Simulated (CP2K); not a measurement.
**GaNH2ClF (SMILES [NH2][Ga]([F])[Cl]): B3LYP/6-31G(d) (spherical functions)**

Aim: the vertical singlet–triplet gap of GaNH2ClF at B3LYP/6-31G* (spherical functions), from 2 runs. 

Program for the calculation: CP2K 2026.2.

6 further runs of the same task are left out: 6 set aside as unsound or not needed. Runs told in other sessions of the task aren't counted.

## Step 1: Starting point

GaNH2ClF: 6 atoms, total charge 0, spin state singlet. As SMILES, `[NH2][Ga]([F])[Cl]`. Geometry: relaxed at PBE0-D4/def2-TZVP.

Bond lengths: N1–Ga2 1.791 Å, Ga2–F3 1.743 Å, Ga2–Cl4 2.117 Å, N1–H5 1.005 Å, N1–H6 1.005 Å. Angles: N1–Ga2–F3 119.0°, N1–Ga2–Cl4 124.0°, F3–Ga2–Cl4 116.9°, Ga2–N1–H5 121.8°, Ga2–N1–H6 122.2°, H5–N1–H6 113.3°.

## Step 2: A single-point energy at B3LYP/6-31G(d) (spherical functions)

Contents of molecule.xyz:

```xyz
6

N     -0.193400     1.027000    -0.045900
Ga     0.233000    -0.711000     0.012900
F      1.569300    -1.221300     1.009300
Cl    -0.740100    -2.208600    -1.123700
H      0.201900     1.691500     0.596800
H     -1.028600     1.358600    -0.495600
```

Contents of gas.inp:

```
&global
   project_name gas
   run_type ENERGY
   print_level MEDIUM
&end global

&force_eval
   method QS
   &dft
      basis_set_file_name ./6_31gs.basis
      potential_file_name POTENTIAL
      &qs
         method GAPW
         eps_default 1.0E-10
      &end qs
      &mgrid
         cutoff 280
         rel_cutoff 50
         ngrids 4
      &end mgrid
      &poisson
         periodic NONE
         poisson_solver MULTIPOLE
      &end poisson
      &scf
         scf_guess ATOMIC
         eps_scf 1.0E-07
         max_scf 150
         added_mos 10
         &diagonalization
            algorithm STANDARD
         &end diagonalization
         &mixing
            method DIRECT_P_MIXING
            alpha 0.4
         &end mixing
      &end scf
      &xc
         &xc_functional
            &hyb_gga_xc_b3lyp
            &end hyb_gga_xc_b3lyp
         &end xc_functional
         &hf
            fraction 0.2
            &screening
               eps_schwarz 1.0E-10
            &end screening
            &memory
               max_memory 1050
            &end memory
         &end hf
      &end xc
      &print
         &moments
            periodic F
            reference COM
            max_moment 1
         &end moments
         &mo ON
            energies T
            occupation_numbers T
            ndigits 6
            &each
               qs_scf 0
            &end each
            add_last NUMERIC
         &end mo
         &lowdin ON
         &end lowdin
         &hirshfeld OFF
         &end hirshfeld
      &end print
   &end dft
   &subsys
      &cell
         abc 9.6 10.9 9.1
         periodic NONE
      &end cell
      &topology
         coord_file_name molecule.xyz
         coord_file_format XYZ
         &center_coordinates
         &end center_coordinates
      &end topology
      &kind N
         basis_set 6-31Gs
         potential ALL
         lebedev_grid 194
         radial_grid 100
      &end kind
      &kind Ga
         basis_set 6-31Gs
         potential ALL
         lebedev_grid 194
         radial_grid 100
      &end kind
      &kind F
         basis_set 6-31Gs
         potential ALL
         lebedev_grid 194
         radial_grid 100
      &end kind
      &kind Cl
         basis_set 6-31Gs
         potential ALL
         lebedev_grid 194
         radial_grid 100
      &end kind
      &kind H
         basis_set 6-31Gs
         potential ALL
         lebedev_grid 194
         radial_grid 100
      &end kind
   &end subsys
&end force_eval
```

Launch:

```sh
OMP_NUM_THREADS=1 cp2k.psmp -i gas.inp -o gas.out
```

Output:

```text
CP2K| version string:                                       CP2K version 2026.2
[...]
 GLOBAL| Method name                                                        CP2K
[...]
 GLOBAL| Run type                                                         ENERGY
[...]
 DFT| Spin restricted Kohn-Sham (RKS) calculation                            RKS
 DFT| Multiplicity                                                             1
[...]
 DFT| Charge                                                                   0
[...]
 FUNCTIONAL| HYB_GGA_XC_B3LYP:
[...]
 QS| Method:                                                                GAPW
[...]
 QS| Density cutoff [a.u.]:                                                140.0
[...]
 QS| Relative density cutoff [a.u.]:                                        25.0
[...]
                             - Atoms:                                          6
[...]
                             - Spherical basis functions:                     82
[...]
 Number of electrons:                                                         66
[...]
     1 P_Mix/Diag. 0.40E+00    8.9     1.23327087     -2541.0472994485 -2.54E+03
[...]
    16 DIIS/Diag.  0.78E-07    1.4     0.00000002     -2540.7200783884  4.55E-13
  *** SCF run converged in    16 steps ***
[...]
  Overlap energy of the core charge distribution:               0.00000078045785
  Self energy of the core charge distribution:               -907.27755481324084
  Core Hamiltonian energy:                                  -1763.35750612875336
  Hartree energy:                                             195.13084854418804
  Exchange-correlation energy:                                -18.50000943070622
  Hartree-Fock Exchange energy:                               -23.69473398343036
[...]
                     Mulliken Population Analysis
 #  Atom  Element  Kind  Atomic population                           Net charge
       1     N        1          7.769432                             -0.769432
       2     Ga       2         30.412818                              0.587182
       3     F        3          9.423529                             -0.423529
       4     Cl       4         17.101190                             -0.101190
       5     H        5          0.645519                              0.354481
       6     H        5          0.647512                              0.352488
 # Total charge                             66.000000                 -0.000000
[...]
  Dipole moment [Debye]
    X= -0.1292654E+01 Y=  0.2841407E+01 Z=  0.1165193E+00  Total=      3.1237994
 ENERGY| Total FORCE_EVAL ( QS ) energy [hartree]          -2540.720078388428647
[...]
```

Run time: 31 s. Hardware: 1 thread of Arm Neoverse V2, shared host; peak memory 0.61 GiB.

## Step 3: The triplet

Contents of molecule.inp:

```
&GLOBAL
  PROJECT_NAME molecule
  RUN_TYPE ENERGY
  PRINT_LEVEL MEDIUM
&END GLOBAL

&FORCE_EVAL
  METHOD QUICKSTEP
  &DFT
    BASIS_SET_FILE_NAME ./6_31gs.basis
    POTENTIAL_FILE_NAME POTENTIAL
    MULTIPLICITY 3
    UKS T
    # Quickstep
    &QS
      METHOD GAPW
      EPS_DEFAULT 1.0E-10
    &END QS
    &MGRID
      CUTOFF 280
      REL_CUTOFF 50
      NGRIDS 4
    &END MGRID
    # cluster boundary conditions
    &POISSON
      PERIODIC NONE
      POISSON_SOLVER MULTIPOLE
    &END POISSON
    # SCF settings
    &SCF
      SCF_GUESS ATOMIC
      EPS_SCF 1.0E-07
      MAX_SCF 60
      ADDED_MOS 3
      &DIAGONALIZATION
        ALGORITHM STANDARD
      &END DIAGONALIZATION
      &MIXING
        METHOD DIRECT_P_MIXING
        ALPHA 0.4
      &END MIXING
    &END SCF
    # functional
    &XC
      &XC_FUNCTIONAL
        &HYB_GGA_XC_B3LYP
        &END HYB_GGA_XC_B3LYP
      &END XC_FUNCTIONAL
      # exact exchange
      &HF
        FRACTION 0.2
        &SCREENING
          EPS_SCHWARZ 1.0E-10
        &END SCREENING
        &MEMORY
          MAX_MEMORY 1050
        &END MEMORY
      &END HF
    &END XC
    # extra output
    &PRINT
      &MOMENTS
        PERIODIC F
        REFERENCE COM
        MAX_MOMENT 1
      &END MOMENTS
      &MO ON
        ENERGIES T
        OCCUPATION_NUMBERS T
        NDIGITS 6
        &EACH
          QS_SCF 0
        &END EACH
        ADD_LAST NUMERIC
      &END MO
      &LOWDIN ON
      &END LOWDIN
      &HIRSHFELD OFF
      &END HIRSHFELD
    &END PRINT
  &END DFT
  # atoms, cell and kinds
  &SUBSYS
    # box in angstrom
    &CELL
      ABC 9.6 10.9 9.1
      PERIODIC NONE
    &END CELL
    &COORD
      SCALED T
      N    0.45169271   0.61794037   0.50124176
      Ga   0.49610938   0.45849083   0.50770330
      F    0.63530729   0.41167431   0.61719780
      Cl   0.39474479   0.32109633   0.38280220
      H    0.49286979   0.67890367   0.57186813
      H    0.36469271   0.64836239   0.45182418
    &END COORD
    &KIND N
      BASIS_SET 6-31Gs
      POTENTIAL ALL
      LEBEDEV_GRID 194
      RADIAL_GRID 100
    &END KIND
    &KIND Ga
      BASIS_SET 6-31Gs
      POTENTIAL ALL
      LEBEDEV_GRID 194
      RADIAL_GRID 100
    &END KIND
    &KIND F
      BASIS_SET 6-31Gs
      POTENTIAL ALL
      LEBEDEV_GRID 194
      RADIAL_GRID 100
    &END KIND
    &KIND Cl
      BASIS_SET 6-31Gs
      POTENTIAL ALL
      LEBEDEV_GRID 194
      RADIAL_GRID 100
    &END KIND
    &KIND H
      BASIS_SET 6-31Gs
      POTENTIAL ALL
      LEBEDEV_GRID 194
      RADIAL_GRID 100
    &END KIND
  &END SUBSYS
&END FORCE_EVAL
```

Launch:

```sh
OMP_NUM_THREADS=1 cp2k.psmp molecule.inp > molecule.out
```

Output:

```text
CP2K| version string:                                       CP2K version 2026.2
[...]
 GLOBAL| Method name                                                        CP2K
[...]
 GLOBAL| Run type                                                         ENERGY
[...]
 DFT| Spin unrestricted (spin-polarized) Kohn-Sham calculation               UKS
 DFT| Multiplicity                                                             3
[...]
 DFT| Charge                                                                   0
[...]
 FUNCTIONAL| HYB_GGA_XC_B3LYP:
[...]
 QS| Method:                                                                GAPW
[...]
 QS| Density cutoff [a.u.]:                                                140.0
[...]
 QS| Relative density cutoff [a.u.]:                                        25.0
[...]
                             - Atoms:                                          6
[...]
                             - Spherical basis functions:                     82
[...]
 Number of electrons:                                                         34
[...]
     1 P_Mix/Diag. 0.40E+00   10.0     0.58895531     -2541.0852612986 -2.54E+03
[...]
    51 DIIS/Diag.  0.64E-04    2.6     0.00000009     -2540.5351886447 -6.72E-10
  *** SCF run converged in    51 steps ***
[...]
  Overlap energy of the core charge distribution:               0.00000078045833
  Self energy of the core charge distribution:               -907.27755481324084
  Core Hamiltonian energy:                                  -1763.23052493063233
  Hartree energy:                                             195.19903956178297
  Exchange-correlation energy:                                -18.48201004842509
  Hartree-Fock Exchange energy:                               -23.68293856446397
[...]
  Ideal and single determinant S**2 :                    2.000000       2.004100
[...]
                     Mulliken Population Analysis
 #  Atom  Element  Kind  Atomic population (alpha,beta) Net charge  Spin moment
       1     N        1         4.149723     3.204150    -0.353873     0.945573
       2     Ga       2        15.827930    15.087493     0.084577     0.740437
       3     F        3         4.731820     4.669606    -0.401426     0.062214
       4     Cl       4         8.612356     8.437842    -0.050197     0.174514
       5     H        5         0.341628     0.299851     0.358521     0.041777
       6     H        5         0.336543     0.301058     0.362399     0.035485
 # Total charge and spin       34.000000    32.000000     0.000000     2.000000
[...]
  Dipole moment [Debye]
    X= -0.1563894E+01 Y=  0.5672423E+01 Z= -0.3854430E+00  Total=      5.8966696
 ENERGY| Total FORCE_EVAL ( QS ) energy [hartree]          -2540.535188644711525
[...]
```

Run time: 2.3 min. Hardware: 1 thread of Arm Neoverse V2, shared host; peak memory 0.74 GiB.

## Step 4: Results

At B3LYP/6-31G* (spherical functions):

```
                                        quantity           value
                           singlet: total energy  -2540.72008 Eh
                          singlet: dipole moment          3.12 D
                            singlet: HOMO energy        -7.65 eV
                            singlet: LUMO energy        -1.37 eV
                          singlet: HOMO–LUMO gap         6.28 eV
                           triplet: total energy  -2540.53519 Eh
                          triplet: dipole moment          5.90 D
     triplet: HOMO energy (highest over α and β)        -3.19 eV
                                   triplet: ⟨S²⟩           2.004
vertical energy of the triplet above the singlet        5.031 eV
```

In words: At this shape the triplet lies 5.03 eV (116 kcal/mol) above the singlet.
